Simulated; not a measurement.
# MgBe2Te3: from a guess to a relaxed structure, part 2 of 2

The task: take a trial cell of MgBe2Te3 to zero force and stress.

DFT PBE, scalar-relativistic, plane waves, PAW. Earlier steps stand in the parts before.

### 4 Full relaxation

The end of the coarse run is made exact in the group found at a tolerance of 0.06 Å and reduced to its primitive cell.

The input, input.yaml:

```yaml
crystal:
  lattice:
    - [6.8055793588, 0.0, 0.0]
    - [-3.4027896794, 5.8938046122, 0.0]
    - [0.0, 0.0, 3.5717718688]
  atoms:
    - { symbol: Mg, position: [0.0, 0.0, 0.5] }
    - { symbol: Be, position: [0.3333333333, 0.6666666667, 0.5] }
    - { symbol: Be, position: [0.6666666667, 0.3333333333, 0.5] }
    - { symbol: Te, position: [0.0, 0.5, 0.0] }
    - { symbol: Te, position: [0.5, 0.0, 0.0] }
    - { symbol: Te, position: [0.5, 0.5, 0.0] }
basis:
  ecutwfc: 420
kpoints:
  mp_grid: { grid: [6, 6, 10] }
hamiltonian:
  xc: pbe
scf:
  occupations: { method: gaussian, width: 0.1 }
output:
  forces: true
  stress: true
  eigenvalues: true
  write_density: true
  write_potential: true
  elf: true
  volumetric_format: npy
relax:
  adjacent_minimum: "off"
  f_tol: 0.01
  max_steps: 80
  cell: { stress_tol: 0.05 }
```

The run is started by

```console
$ dft run input.yaml --threads 1 --pin off --max-ram 2560MiB --backend cpu --events-out ev --progress --plain --runs-dir out
```

Log:

```text
Warning: RAYON_NUM_THREADS=1 ignored (pool sized by the plan → 1); use --threads N
[... 10 set-up lines as earlier in the session ...]
Crystal: 6 atoms, lattice volume = 143.266 Å³
Basis set: ecut = 420 eV, 2795 PW (Γ), exchange–correlation on 96×96×48 points (8 copies of the dense FFT grid, shifted against one another)
Bands: 38, of which v1, the nominal top of the filled ones, is band 31 counted from 1 (30 counted from 0)
[... 1 set-up line as earlier in the session ...]
Space group: P6/mmm (ITA 191), of the structure as read, at distance tolerance 5.2e-5 Å
k-points: 42 of 360
[... 10 set-up lines as earlier in the session ...]
SCF iter   1: F=—  HF=-23046.821707 eV  |F-HF|=—  |Δ(HF+E_count)|=         —  Δρ=1.61e-3  dr2=5.10e-3  ethr=1.77e-3  ⟨swp⟩=9.6  Hψ=7550  notcnv=0  defer=1
preconditioner: auto → Kerker (q_TF=auto, 2.373 Å⁻¹)  [metal: Δε(μ)=0.007 eV  Ē_g=7.738 eV  σ=0.100 eV  W_gap=0.04  n_scr=32 (ndim 8)  ℏωp=15.2 eV  f_vac=0.000  D(μ)=4.49/eV (n_scr^D=32)]
SCF iter   2: F=—  HF=-23046.820155 eV  |F-HF|=—  |Δ(HF+E_count)|=   1.55e-3  Δρ=1.02e-3  dr2=2.04e-3  ethr=8.23e-6  ⟨swp⟩=2.1  Hψ=3153  notcnv=0  defer=1
SCF iter   3: F=—  HF=-23046.820191 eV  |F-HF|=—  |Δ(HF+E_count)|=   3.58e-5  Δρ=2.98e-4  dr2=2.34e-4  ethr=3.29e-6  ⟨swp⟩=2.4  Hψ=2675  notcnv=0  defer=1
SCF iter   4: F=—  HF=-23046.820071 eV  |F-HF|=—  |Δ(HF+E_count)|=   1.20e-4  Δρ=1.29e-4  dr2=4.30e-5  ethr=3.77e-7  ⟨swp⟩=2.0  Hψ=2628  notcnv=0  defer=1
SCF iter   5: F=—  HF=-23046.820142 eV  |F-HF|=—  |Δ(HF+E_count)|=   7.12e-5  Δρ=3.47e-5  dr2=3.34e-6  ethr=6.93e-8  ⟨swp⟩=3.0  Hψ=2784  notcnv=0  defer=1
SCF iter   6: F=—  HF=-23046.820142 eV  |F-HF|=—  |Δ(HF+E_count)|=   4.73e-8  Δρ=8.13e-6  dr2=1.95e-7  ethr=5.39e-9  ⟨swp⟩=2.0  Hψ=1833  notcnv=0  defer=1
SCF iter   7: F=-23046.820142 eV  HF=-23046.820142 eV  |F-HF|=1.95e-9  |Δ(HF+E_count)|=   1.32e-9  Δρ=2.27e-6  dr2=1.17e-8  ethr=1.61e-10  ⟨swp⟩=13.1  Hψ=11530  notcnv=0
SCF 1 converged in 7 iterations: F = -23046.820142 eV  dr2 = 1.17e-8
relax step   1: F+E_penalty+E_count = -23046.82014242 eV  Δ(F+E_penalty+E_count) = +0.000e0 eV  max|allowed force component| = 1.542e-18 eV/Å  Δτ_max = 0.0000 Å  P = +0.984 GPa  Ω = 143.266 Å³  (7 SCF iters, dr2 threshold 1.00e-7 eV, accepted)
Crystal: 6 atoms, lattice volume = 148.025 Å³
Basis set: ecut = 420 eV, 2873 PW (Γ), exchange–correlation on 96×96×48 points (8 copies of the dense FFT grid, shifted against one another)
[... 2 set-up lines as earlier in the session ...]
iter 1 solved again at ethr=4.37e-5 eV; its pass at ethr=3.10e-3 eV (dr2=2.71e-2 eV) is discarded
SCF iter   1: F=—  HF=-23046.864602 eV  |F-HF|=—  |Δ(HF+E_count)|=         —  Δρ=3.26e-3  dr2=2.63e-2  ethr=4.37e-5  ⟨swp⟩=2.0  Hψ=8669  notcnv=0
preconditioner: auto → Kerker (q_TF=auto, 2.360 Å⁻¹)  [metal: Δε(μ)=0.011 eV  Ē_g=7.646 eV  σ=0.100 eV  W_gap=0.06  n_scr=32 (ndim 8)  ℏωp=15.0 eV  f_vac=0.000  D(μ)=5.95/eV (n_scr^D=44)]
SCF iter   2: F=—  HF=-23046.859333 eV  |F-HF|=—  |Δ(HF+E_count)|=   5.27e-3  Δρ=1.91e-3  dr2=9.43e-3  ethr=4.24e-5  ⟨swp⟩=1.2  Hψ=1606  notcnv=0
SCF iter   3: F=—  HF=-23046.857058 eV  |F-HF|=—  |Δ(HF+E_count)|=   2.27e-3  Δρ=3.38e-4  dr2=2.20e-4  ethr=1.52e-5  ⟨swp⟩=2.0  Hψ=2083  notcnv=0
SCF iter   4: F=—  HF=-23046.857088 eV  |F-HF|=—  |Δ(HF+E_count)|=   2.98e-5  Δρ=1.28e-4  dr2=5.00e-5  ethr=3.55e-7  ⟨swp⟩=2.0  Hψ=2449  notcnv=0
SCF iter   5: F=—  HF=-23046.857078 eV  |F-HF|=—  |Δ(HF+E_count)|=   9.20e-6  Δρ=3.78e-5  dr2=3.63e-6  ethr=8.06e-8  ⟨swp⟩=2.0  Hψ=2487  notcnv=0
SCF iter   6: F=-23046.857078 eV  HF=-23046.857078 eV  |F-HF|=5.60e-10  |Δ(HF+E_count)|=   6.67e-7  Δρ=1.32e-5  dr2=3.75e-7  ethr=9.68e-10  ⟨swp⟩=11.7  Hψ=14557  notcnv=0
SCF 2 converged in 6 iterations: F = -23046.857078 eV  dr2 = 3.75e-7
relax step   2: F+E_penalty+E_count = -23046.85707769 eV  Δ(F+E_penalty+E_count) = -3.694e-2 eV  max|allowed force component| = 1.330e-17 eV/Å  Δτ_max = 0.0000 Å  P = -0.300 GPa  Ω = 148.025 Å³  energy of the carried Pulay correction = -6.672e-4 eV  (6 SCF iters, dr2 threshold 6.00e-7 eV, accepted)
Crystal: 6 atoms, lattice volume = 150.786 Å³
Basis set: ecut = 420 eV, 2975 PW (Γ), exchange–correlation on 96×96×48 points (8 copies of the dense FFT grid, shifted against one another)
iter 1 solved again at ethr=1.04e-4 eV; its pass at ethr=3.10e-3 eV (dr2=6.45e-2 eV) is discarded
SCF iter   1: F=—  HF=-23047.009525 eV  |F-HF|=—  |Δ(HF+E_count)|=         —  Δρ=4.67e-3  dr2=6.30e-2  ethr=1.04e-4  ⟨swp⟩=1.4  Hψ=9351  notcnv=0
preconditioner: auto → Kerker (q_TF=auto, 2.353 Å⁻¹)  [metal: Δε(μ)=0.015 eV  Ē_g=7.636 eV  σ=0.100 eV  W_gap=0.09  n_scr=32 (ndim 8)  ℏωp=14.8 eV  f_vac=0.000  D(μ)=3.07/eV (n_scr^D=14)]
SCF iter   2: F=—  HF=-23047.001952 eV  |F-HF|=—  |Δ(HF+E_count)|=   7.57e-3  Δρ=2.91e-3  dr2=2.91e-2  ethr=1.02e-4  ⟨swp⟩=1.0  Hψ=1596  notcnv=0
SCF iter   3: F=—  HF=-23046.995709 eV  |F-HF|=—  |Δ(HF+E_count)|=   6.24e-3  Δρ=5.04e-4  dr2=1.10e-3  ethr=4.69e-5  ⟨swp⟩=2.0  Hψ=2032  notcnv=0
SCF iter   4: F=—  HF=-23046.995465 eV  |F-HF|=—  |Δ(HF+E_count)|=   2.44e-4  Δρ=1.12e-4  dr2=3.81e-5  ethr=1.77e-6  ⟨swp⟩=2.0  Hψ=2481  notcnv=0
SCF iter   5: F=—  HF=-23046.995366 eV  |F-HF|=—  |Δ(HF+E_count)|=   9.94e-5  Δρ=4.07e-5  dr2=3.20e-6  ethr=6.14e-8  ⟨swp⟩=2.1  Hψ=2655  notcnv=0
SCF iter   6: F=-23046.995367 eV  HF=-23046.995367 eV  |F-HF|=4.74e-8  |Δ(HF+E_count)|=   1.84e-6  Δρ=1.34e-5  dr2=3.66e-7  ethr=9.68e-10  ⟨swp⟩=12.6  Hψ=13986  notcnv=0
SCF 3 converged in 6 iterations: F = -23046.995367 eV  dr2 = 3.66e-7
  Residual-converged pass: ⟨swp⟩=1.0  Hψ=1766  notcnv=0  max |occ|·‖R‖ = 7.0e-9 eV (tolerance 1.0e-8 eV)  dr2=3.66e-7  dr2_onsite=1.08e-7  max |Δocc| = 1.7e-10
relax step   3: F+E_penalty+E_count = -23046.99536732 eV  Δ(F+E_penalty+E_count) = -1.383e-1 eV  max|allowed force component| = 2.544e-17 eV/Å  Δτ_max = 0.0000 Å  P = -0.576 GPa  Ω = 150.786 Å³  energy of the carried Pulay correction = -1.060e-3 eV  (6 SCF iters, dr2 threshold 6.00e-7 eV, accepted)
[... from here on, the SCF cycles and remarks between the steps are left out ...]
relax step   4: F+E_penalty+E_count = -23047.00669513 eV  Δ(F+E_penalty+E_count) = -1.133e-2 eV  max|allowed force component| = 1.850e-17 eV/Å  Δτ_max = 0.0000 Å  P = +0.734 GPa  Ω = 147.953 Å³  energy of the carried Pulay correction = -6.854e-4 eV  (6 SCF iters, dr2 threshold 6.00e-7 eV, accepted)
relax step   5: F+E_penalty+E_count = -23046.92418474 eV  Δ(F+E_penalty+E_count) = +8.251e-2 eV  max|allowed force component| = 2.313e-17 eV/Å  Δτ_max = 0.0000 Å  P = +1.975 GPa  Ω = 148.077 Å³  energy of the carried Pulay correction = -7.192e-4 eV  (7 SCF iters, dr2 threshold 6.00e-7 eV, rejected (line search))
relax step   6: F+E_penalty+E_count = -23047.01733772 eV  Δ(F+E_penalty+E_count) = -1.064e-2 eV  max|allowed force component| = 9.252e-18 eV/Å  Δτ_max = 0.0000 Å  P = +0.264 GPa  Ω = 150.094 Å³  energy of the carried Pulay correction = -9.784e-4 eV  (10 SCF iters, accepted)
relax step   7: F+E_penalty+E_count = -23047.02104918 eV  Δ(F+E_penalty+E_count) = -3.711e-3 eV  max|allowed force component| = 3.123e-17 eV/Å  Δτ_max = 0.0000 Å  P = -0.079 GPa  Ω = 151.834 Å³  energy of the carried Pulay correction = -1.214e-3 eV  (6 SCF iters, dr2 threshold 3.97e-7 eV, accepted)
relax step   8: F+E_penalty+E_count = -23047.02143051 eV  Δ(F+E_penalty+E_count) = -3.813e-4 eV  max|allowed force component| = 2.776e-17 eV/Å  Δτ_max = 0.0000 Å  P = -0.045 GPa  Ω = 152.097 Å³  energy of the carried Pulay correction = -1.251e-3 eV  (5 SCF iters, dr2 threshold 1.87e-7 eV, accepted)
relax step   9: F+E_penalty+E_count = -23047.02161749 eV  Δ(F+E_penalty+E_count) = -1.870e-4 eV  max|allowed force component| = 2.236e-17 eV/Å  Δτ_max = 0.0000 Å  P = -0.002 GPa  Ω = 151.734 Å³  energy of the carried Pulay correction = -1.202e-3 eV  (6 SCF iters, dr2 threshold 3.21e-8 eV, accepted)
relax step  10: F+E_penalty+E_count = -23047.02167619 eV  Δ(F+E_penalty+E_count) = -5.870e-5 eV  max|allowed force component| = 1.850e-17 eV/Å  Δτ_max = 0.0000 Å  P = -0.005 GPa  Ω = 151.826 Å³  energy of the carried Pulay correction = -1.215e-3 eV  (5 SCF iters, dr2 threshold 1.54e-8 eV, accepted)
Basis set: ecut = 420 eV, 2987 PW (Γ), exchange–correlation on 100×100×48 points (8 copies of the dense FFT grid, shifted against one another)
[... 1 set-up line as earlier in the session ...]
iter 1 solved again at ethr=4.31e-7 eV; its pass at ethr=3.10e-3 eV (dr2=2.67e-4 eV) is discarded
SCF iter   1: F=—  HF=-23047.022564 eV  |F-HF|=—  |Δ(HF+E_count)|=         —  Δρ=3.15e-4  dr2=4.17e-6  ethr=4.31e-7  ⟨swp⟩=3.1  Hψ=12017  notcnv=0
preconditioner: auto → Kerker (q_TF=auto, 2.350 Å⁻¹)  [metal: Δε(μ)=0.072 eV  Ē_g=7.695 eV  σ=0.100 eV  W_gap=0.35  n_scr=32 (ndim 8)  ℏωp=14.8 eV  f_vac=0.000  D(μ)=2.68/eV (n_scr^D=12)]
SCF iter   2: F=—  HF=-23047.023606 eV  |F-HF|=—  |Δ(HF+E_count)|=   1.04e-3  Δρ=1.60e-4  dr2=1.10e-6  ethr=6.72e-9  ⟨swp⟩=2.3  Hψ=2704  notcnv=0
SCF iter   3: F=—  HF=-23047.023967 eV  |F-HF|=—  |Δ(HF+E_count)|=   3.62e-4  Δρ=4.54e-6  dr2=7.45e-9  ethr=1.78e-9  ⟨swp⟩=2.0  Hψ=2152  notcnv=0
SCF iter   4: F=—  HF=-23047.023967 eV  |F-HF|=—  |Δ(HF+E_count)|=   1.47e-7  Δρ=9.40e-7  dr2=1.10e-9  ethr=1.20e-11  ⟨swp⟩=2.0  Hψ=2899  notcnv=0
SCF iter   5: F=—  HF=-23047.023967 eV  |F-HF|=—  |Δ(HF+E_count)|=   3.37e-9  Δρ=2.32e-7  dr2=1.85e-10  ethr=1.78e-12  ⟨swp⟩=2.0  Hψ=2876  notcnv=0
SCF iter   6: F=-23047.023967 eV  HF=-23047.023967 eV  |F-HF|=2.18e-11  |Δ(HF+E_count)|=  1.09e-11  Δρ=1.17e-7  dr2=5.71e-11  ethr=1.00e-12  ⟨swp⟩=7.2  Hψ=7812  notcnv=0
SCF 11 converged in 6 iterations: F = -23047.023967 eV  dr2 = 5.71e-11
relax step  11: F+E_penalty+E_count = -23047.02396726 eV  Δ(F+E_penalty+E_count) = -2.291e-3 eV  max|allowed force component| = 1.850e-17 eV/Å  Δτ_max = 0.0000 Å  P = +0.013 GPa  Ω = 151.826 Å³  stress off target by 2.80e-2 GPa  SCF on the basis re-selected at this cell (its energy is not comparable with the rows above)  (6 SCF iters)
basis re-selected at this cell: Δ(F+E_penalty+E_count) = -2.291e-3 eV, ΔP = +0.018 GPa vs the last step (what re-selecting the basis moved, of the pressure what is left beyond the Pulay correction that the steps carried, after the strain that the cell walked since its last selection, with what the two solves' SCF thresholds leave and, on support functions, any second-order correction that the steps lacked; it is no measure of the basis error at this ecutwfc). The dense FFT grid was sized anew with the basis: this SCF ran on 50×50×24 points, the steps before it on 48×48×24, so part of this shift can come from that change (see relax.cell in the input reference). This SCF's stress stands 2.80e-2 GPa from its target on what of the cell is left free (relax.cell.stress_tol is 5.00e-2 GPa) and its largest allowed force component is 1.85e-17 eV/Å (relax.f_tol is 1.00e-2 eV/Å): within both
SCF converged after 6 iterations
Free energy (F): -23047.023967 eV
Harris-Foulkes:  -23047.023967 eV  (|F-HF|=2.18e-11)
Internal energy: -23047.010589 eV  (E = F + TS)
E sigma→0 (E₀):  -23047.017278 eV
Entropy (-TS):   -0.013378 eV (-2.230 meV/atom)
Fermi energy:    7.534650 eV
--- Per-component energies (eV) ---
  E_band       = -1180.107317
  E_kinetic    = 649.963816
  E_local      = -5869.455893  (includes V_loc(G=0)·N_el)
  E_nonlocal   = -824.797110
  E_hartree    = 3212.058174
  E_xc         = -437.146943
  E_vxc        = -386.030665  (∫ρ·V_xc dr)
  E_paw        = -14399.907243  (= ΣΔE_a)
  E_vpaw       = -1173.903674  (= ΣTr[D̂ρ^β])
  E_aug_tail   = -0.000580  (compensation charges beyond the density's cutoff)
  E_ewald      = -5377.724809
  E_smearing   = -0.013378  (= −TS)
  E_closure    = -0.000000  (closes the sum)
  Σ components = -23047.023967   (vs F -23047.023967, Δ=0.00e0)
--- Forces (eV/Å), atoms counted from 1 ---
  atom   1  Mg     0.00000000    -0.00000000     0.00000000
  atom   2  Be    -0.00000000     0.00000000     0.00000000
  atom   3  Be     0.00000000    -0.00000000     0.00000000
  atom   4  Te     0.00000000     0.00000000     0.00000000
  atom   5  Te     0.00000000     0.00000000     0.00000000
  atom   6  Te    -0.00000000     0.00000000     0.00000000
  max |Σ_I F_I| component: 4.63e-18 eV/Å
--- Stress (GPa, compression-positive) ---
        0.028016      -0.000000       0.000000
       -0.000000       0.028016       0.000000
        0.000000       0.000000      -0.015545
  P = ⅓ Tr σ = 0.0135 GPa (0.135 kbar)
--- Band table (eV; the first three rows and the last of 42) ---
  k-point 0: bands = ["-69.3143", "-36.0907", "-36.0907", "-36.0313", "-29.5454", "-29.5390", "-29.5390", "-29.5020", "-29.4985", "-29.4985", "-29.4213", "-29.4213", "-29.4202", "-29.3719", "-29.3719", "-29.3655", "-29.3609", "-29.3601", "-29.3601", "-5.6425", "-4.2903", "-4.2903", "0.1113", "2.7412", "2.7412", "4.9079", "5.9002", "5.9002", "6.7405", "7.8210", "8.3070", "9.8339", "9.8339", "10.4296", "10.4296", "11.7503", "11.7971", "11.7971"]
  k-point 1: bands = ["-69.3142", "-36.0906", "-36.0906", "-36.0326", "-29.5403", "-29.5338", "-29.5338", "-29.5037", "-29.5002", "-29.5002", "-29.4228", "-29.4228", "-29.4216", "-29.3717", "-29.3717", "-29.3649", "-29.3608", "-29.3596", "-29.3596", "-5.5195", "-4.1634", "-4.1634", "0.2275", "2.8801", "2.8801", "5.0464", "6.0350", "6.0350", "6.6456", "6.8535", "8.4553", "8.4553", "8.4899", "10.7304", "10.7709", "10.7709", "11.8711", "11.8711"]
  k-point 2: bands = ["-69.3140", "-36.0903", "-36.0903", "-36.0361", "-29.5270", "-29.5203", "-29.5203", "-29.5081", "-29.5044", "-29.5044", "-29.4266", "-29.4266", "-29.4254", "-29.3713", "-29.3713", "-29.3633", "-29.3605", "-29.3583", "-29.3583", "-5.1607", "-3.7925", "-3.7925", "0.5652", "3.2883", "3.2883", "4.6553", "5.4975", "6.3498", "6.3498", "6.4274", "6.4274", "7.1736", "8.7478", "9.0323", "11.2020", "11.2020", "11.8355", "11.8355"]
  k-point 41: bands = ["-69.3135", "-36.0895", "-36.0895", "-36.0452", "-29.5174", "-29.5174", "-29.5154", "-29.4895", "-29.4895", "-29.4856", "-29.4367", "-29.4360", "-29.4360", "-29.3702", "-29.3650", "-29.3650", "-29.3559", "-29.3559", "-29.3538", "-3.1177", "-3.1177", "-2.2801", "1.3664", "1.3664", "2.2004", "3.9270", "3.9270", "5.4852", "6.9328", "6.9328", "7.0696", "7.2524", "7.2524", "8.0286", "9.1275", "9.4512", "11.0962", "11.0962"]
--- Relaxed structure (10 steps of the walk, 9 accepted, 1 SCFs on fresh bases) ---
  F+E_penalty+E_count = -23047.02396726 eV   max|allowed force component| = 1.850e-17 eV/Å   (the final SCF, on the basis selected at the relaxed cell)
  cell:  # Å, volume = 151.8259 Å³
    - [7.380109832474608, 0.0, 0.0]
    - [-3.690054916237304, 6.391362597642328, 0.0]
    - [0.0, 0.0, 3.21876708711884]
  atoms:
    - { symbol: Mg, position: [-4.98439755540598e-35, 3.3357968481462674e-35, 0.5] }
    - { symbol: Be, position: [0.3333333333333333, 0.6666666666666667, 0.5] }
    - { symbol: Be, position: [0.6666666666666667, 0.3333333333333333, 0.5] }
    - { symbol: Te, position: [0.0, 0.5, 0.0] }
    - { symbol: Te, position: [0.5, 3.7919160090152457e-34, 0.0] }
    - { symbol: Te, position: [0.5, 0.5, 0.0] }
```

It took 3 min on 1 thread of Intel Xeon at 2.70GHz, shared host; peak memory 0.54 GiB.

The steps of the relaxation:

| step | energy from step 1 (eV/cell) | largest force component (eV/Å) | pressure (GPa) | volume (Å³) |
| --- | --- | --- | --- | --- |
| 1 | 0.0000 | 0.0000 | 0.98 | 143.27 |
| 2 | -0.0369 | 0.0000 | -0.30 | 148.02 |
| 3 | -0.1752 | 0.0000 | -0.58 | 150.79 |
| 4 | -0.1866 | 0.0000 | 0.73 | 147.95 |
| 5 | -0.1040 | 0.0000 | 1.97 | 148.08 |
| 6 | -0.1972 | 0.0000 | 0.26 | 150.09 |
| 7 | -0.2009 | 0.0000 | -0.08 | 151.83 |
| 8 | -0.2013 | 0.0000 | -0.04 | 152.10 |
| 9 | -0.2015 | 0.0000 | 0.00 | 151.73 |
| 10 | -0.2015 | 0.0000 | 0.00 | 151.83 |
| 11 | -0.2038 | 0.0000 | 0.01 | 151.83 |

Step 1 is the start. Step 11 repeats the geometry before it on a plane-wave basis chosen anew for that cell, so its energy need not be comparable with the rows above. Step 5 was tried and not accepted.

|  | before | after | change |
| --- | --- | --- | --- |
| a (Å) | 6.806 | 7.380 | +8.4 % |
| b (Å) | 6.806 | 7.380 | +8.4 % |
| c (Å) | 3.572 | 3.219 | -9.9 % |
| volume (Å³/atom) | 23.88 | 25.30 | +6.0 % |
| shortest distance (Å) | 2.655 | 2.670 | +0.6 % |
| space group (0.01 Å) | P6/mmm | P6/mmm | same |

Forces and stress were held to the start's 24 operations: a distortion of lower symmetry was not tested.

Density in a lattice plane of the grid's cell (edges 7.38 and 7.38 Å, at 0.500 of the third edge), which holds Mg and Be.

Ten even steps from ' ' (0.03 e/Å³) to '@' (29.48 e/Å³):
```
--                                          ..--
                                                
                                                
                                                
                                                
                                                
                                                
                                                
                                                
                                                
                                                
                                                
                                                
                                                
                                                
                                                
                                                
                                                
----..                                          
@@++                                          ++
```
Columns run along the first of these edges and rows up along the second, over one cell in 24 and 20 even steps from the bottom left corner. Atoms in the plane (fractional): Mg at (1.00, 0.00), Be at (0.33, 0.67), Be at (0.67, 0.33).

ELF in the same plane.

Values, 12 rows by 12 columns:
```
0.36 0.06 0.11 0.07 0.19 0.32 0.31 0.19 0.07 0.11 0.06 0.37
0.13 0.11 0.04 0.12 0.39 0.54 0.39 0.12 0.04 0.11 0.13 0.06
0.08 0.07 0.12 0.29 0.25 0.26 0.30 0.12 0.07 0.08 0.11 0.11
0.13 0.19 0.39 0.25 0.00 0.25 0.38 0.19 0.13 0.07 0.04 0.07
0.22 0.32 0.54 0.26 0.25 0.54 0.32 0.23 0.19 0.12 0.12 0.19
0.27 0.31 0.39 0.30 0.38 0.32 0.27 0.32 0.38 0.30 0.39 0.31
0.22 0.19 0.12 0.12 0.19 0.23 0.32 0.54 0.25 0.26 0.54 0.32
0.13 0.07 0.04 0.07 0.13 0.19 0.38 0.25 0.00 0.25 0.39 0.19
0.08 0.11 0.11 0.08 0.07 0.12 0.30 0.26 0.25 0.29 0.12 0.07
0.13 0.06 0.13 0.11 0.04 0.12 0.39 0.54 0.39 0.12 0.04 0.11
0.36 0.37 0.06 0.11 0.07 0.19 0.31 0.32 0.19 0.07 0.11 0.06
0.20 0.36 0.13 0.08 0.13 0.22 0.27 0.22 0.13 0.08 0.13 0.36
```
Columns run along the first of these edges and rows up along the second, over one cell in 12 and 12 even steps from the bottom left corner. Atoms in the plane (fractional): Mg at (1.00, 0.00), Be at (0.33, 0.67), Be at (0.67, 0.33).

Both are smooth fields of the valence electrons: close to the nuclei they are not physical.

Outside the cores ELF peaks at 0.93 on the Mg–Mg line, 1.6 Å from Mg; 0.78 beside Te, off the lines to its neighbours, 1.3 Å from Te; 0.69 on the Be–Te line, 1.1 Å from Be.

### 5 Changing settings: mp_grid.grid [4, 4, 7]

The input, input.yaml:

```yaml
crystal:
  lattice:
    - [7.3801098325, 0.0, 0.0]
    - [-3.6900549162, 6.3913625976, 0.0]
    - [0.0, 0.0, 3.2187670871]
  atoms:
    - { symbol: Mg, position: [0.0, 0.0, 0.5] }
    - { symbol: Be, position: [0.3333333333, 0.6666666667, 0.5] }
    - { symbol: Be, position: [0.6666666667, 0.3333333333, 0.5] }
    - { symbol: Te, position: [0.0, 0.5, 0.0] }
    - { symbol: Te, position: [0.5, 0.0, 0.0] }
    - { symbol: Te, position: [0.5, 0.5, 0.0] }
basis:
  ecutwfc: 420
kpoints:
  mp_grid: { grid: [4, 4, 7] }
hamiltonian:
  xc: pbe
scf:
  occupations: { method: gaussian, width: 0.1 }
output:
  forces: true
  eigenvalues: true
  stress: true
```

The run is started by

```console
$ dft run input.yaml --threads 1 --pin off --max-ram 2560MiB --backend cpu --events-out ev --progress --plain --runs-dir out
```

Log (excerpt; [...] marks lines left out):

```text
Warning: RAYON_NUM_THREADS=1 ignored (pool sized by the plan → 1); use --threads N
[...]
[... 5 set-up lines as earlier in the session ...]
[...]
Crystal: 6 atoms, lattice volume = 151.826 Å³
[...]
  atom   3  Be    -0.00000000     0.00000000     0.00000000
  atom   4  Te     0.00000000     0.00000000     0.00000000
  atom   5  Te     0.00000000     0.00000000     0.00000000
  atom   6  Te     0.00000000     0.00000000     0.00000000
[...]
--- Stress (GPa, compression-positive) ---
        0.192815      -0.000000       0.000000
       -0.000000       0.192815       0.000000
        0.000000       0.000000       0.081997
  P = ⅓ Tr σ = 0.1559 GPa (1.559 kbar)
--- Band table (eV; the first three rows and the last of 16) ---
[...]
```

Run time: 7.7 s. Hardware: 1 thread of Intel Xeon at 2.70GHz, shared host; peak memory 0.43 GiB.

```
    run     ending   energy change  pressure (GPa)  gap (eV)  force (eV/Å)  cycles   time
 step 4  converged               0             0.0      0.00          0.00       -  3 min
variant  converged  +17.0 meV/atom             0.2      0.00          0.00       8  7.7 s
```

Changing the k-point mesh moves the energy by +17.0 meV/atom. Sampling errors of the energy have no fixed sign. The variant is not converged in its settings.

### 6 Outcome

What follows sums up all 2 parts. Changes of volume or cell count from the first structure of part 1.

| quantity | value |
| --- | --- |
| symmetry at the end (tolerance 0.05 Å) | space group P6/mmm (No. 191) |
| conventional cell | a = 7.380 Å, b = 7.380 Å, c = 3.219 Å, α = 90.00°, β = 90.00°, γ = 120.00° |
| volume | 25.30 Å³/atom |
| energy over the elements | +0.36 eV/atom |
| gap on the mesh | none (metal) |

**Reading.** The space group P6/mmm (No. 191) is kept, and the volume per atom grows by 15.8 % from the first guess. The formation energy is positive, so the separate elements lie lower. No finished test with a distortion of lower symmetry is shown, so the end may be a saddle point. Spin-orbit coupling is left out for Te.
